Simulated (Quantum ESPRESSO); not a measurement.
## Y7Sc: single point with optB86b-vdW

Crystal: Y7Sc.

```xyz
8
Lattice="0.0000 4.3528 4.3528 4.3528 0.0000 4.3528 4.3528 4.3528 0.0000" Properties=species:S:1:pos:R:3 pbc="T T T"
Y     4.3528    4.3528    4.3528
Y     2.1764    0.0000    2.1764
Y     0.0000    2.1764    2.1764
Y     4.3528    2.1764    2.1764
Y     2.1764    4.3528    2.1764
Y     2.1764    2.1764    0.0000
Y     2.1764    2.1764    4.3528
Sc    0.0000    0.0000    0.0000
```

The cell was built by a generator and needn't be a form met in nature.

| Item | Value |
| --- | --- |
| Program | Quantum ESPRESSO 7.5 |
| Task | single point |
| Functional | optB86b-vdW |
| Potentials or basis | GBRV 1.5 PBE |
| Cutoff | 612 eV |
| Density cutoff | 4898 eV |
| k mesh | 6 × 6 × 6 |
| Occupations | cold, width 0.1 eV |
| Spin | no spin polarisation |

| Property | Result |
| --- | --- |
| Pressure | 29.3 GPa |
| Band gap on the k mesh | none (metal or under the smearing width) |

Levels at points of the mesh, in eV from the Fermi level:
```csv
k point,band 39,band 40,band 41,band 42,band 43,band 44,band 45,band 46,band 47,band 48
"(0.00, 0.00, 0.00)",-2.40,-2.40,-1.83,-1.83,-1.83,1.70,1.70,1.78,1.78,1.78
"(0.00, 0.00, -0.50)",-1.35,-1.35,-0.71,-0.41,-0.41,-0.32,-0.17,-0.17,1.00,1.02
"(0.00, -0.50, -0.50)",-0.86,-0.56,-0.39,-0.27,0.29,0.34,0.34,0.50,0.54,0.63
```

Wall time 4.1 min on 1 thread of Intel(R) Xeon(R) Platinum 8488C (Sapphire Rapids), on a shared host, peak memory 0.58 GiB.

Caveat: the potentials were made for another functional, which shifts forces and pressure; the pressure on the cell as given is tens of GPa.
